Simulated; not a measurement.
What does this script print? It uses an electronic-structure code, Python API.

The script, `fgah3_cas.py`:
```python
# -*- coding: utf-8 -*-
"""Active-space calculation on FGaH3(-)."""

import dft as az
from ase import Atoms

atoms = Atoms(["F", "Ga", "H", "H", "H"], positions=[
    [1.6873, -0.457, 0.1537],
    [-0.0347, 0.0094, -0.0032],
    [-0.1399, 1.4288, -0.7567],
    [-0.6941, 0.1289, 1.4613],
    [-0.8186, -1.1101, -0.8551],
])
geometry = az.Crystal.molecule_from_ase(atoms)

calculation = (
    geometry.calculation()
    .basis(gaussian="def2-SVP")
    .charge(-1)
    .correlation(active_electrons=6, active_orbitals=7)
)
for method in ["sc_nevpt2"]:
    data = (calculation if method is None else calculation.correlation(method)).run(threads=1).report
    space = data["configurations"]
    state = space["states"][0]
    print(method or "casscf", f"total {data['free_energy_ev'] / 27.211386246:.6f} Ha, active-space state {state['energy']['hartree']:.6f} Ha, mean field {data['reference_energy_ev'] / 27.211386246:.6f} Ha")
    print("  determinants", state["n_determinants"], " natural occupations", [round(n, 3) for n in space["natural_occupations"]])
print("effectively unpaired electrons, sum of min(n, 2 - n):", round(sum(min(n, 2 - n) for n in space["natural_occupations"]), 3))
```

`python fgah3_cas.py` gives:
```text
RunWarning: the results are in doubt because another end's mean lies 1.436 eV lower, and its corrected mean 0.447 eV higher
sc_nevpt2 total -2024.580183 Ha, active-space state -2024.195476 Ha, mean field -2024.150228 Ha
  determinants 1225  natural occupations [1.984, 1.977, 1.971, 0.027, 0.016, 0.015, 0.009]
effectively unpaired electrons, sum of min(n, 2 - n): 0.134
```
(Warnings from the package without file and line.)

What to keep in mind:
- Total energies depend on the basis set; only differences at equal settings carry meaning.
- The geometry is a force-field or estimated start, not a minimum of this method, and the basis set is short of its limit. The active space starts as a window about the frontier orbitals and is then optimised, not chosen by chemistry.
- A lower CASSCF solution was found and passed over, so the printed active-space state isn't the lowest.
- Anions want diffuse functions, which this basis lacks.
- It ran for 36 s on 1 thread of Arm Neoverse V2 (shared host), peak memory 0.23 GiB.

(A comment or docstring line of the script was reworded after the run, the code is as it ran; lines on the test bed's own set-up are left out of the output.)
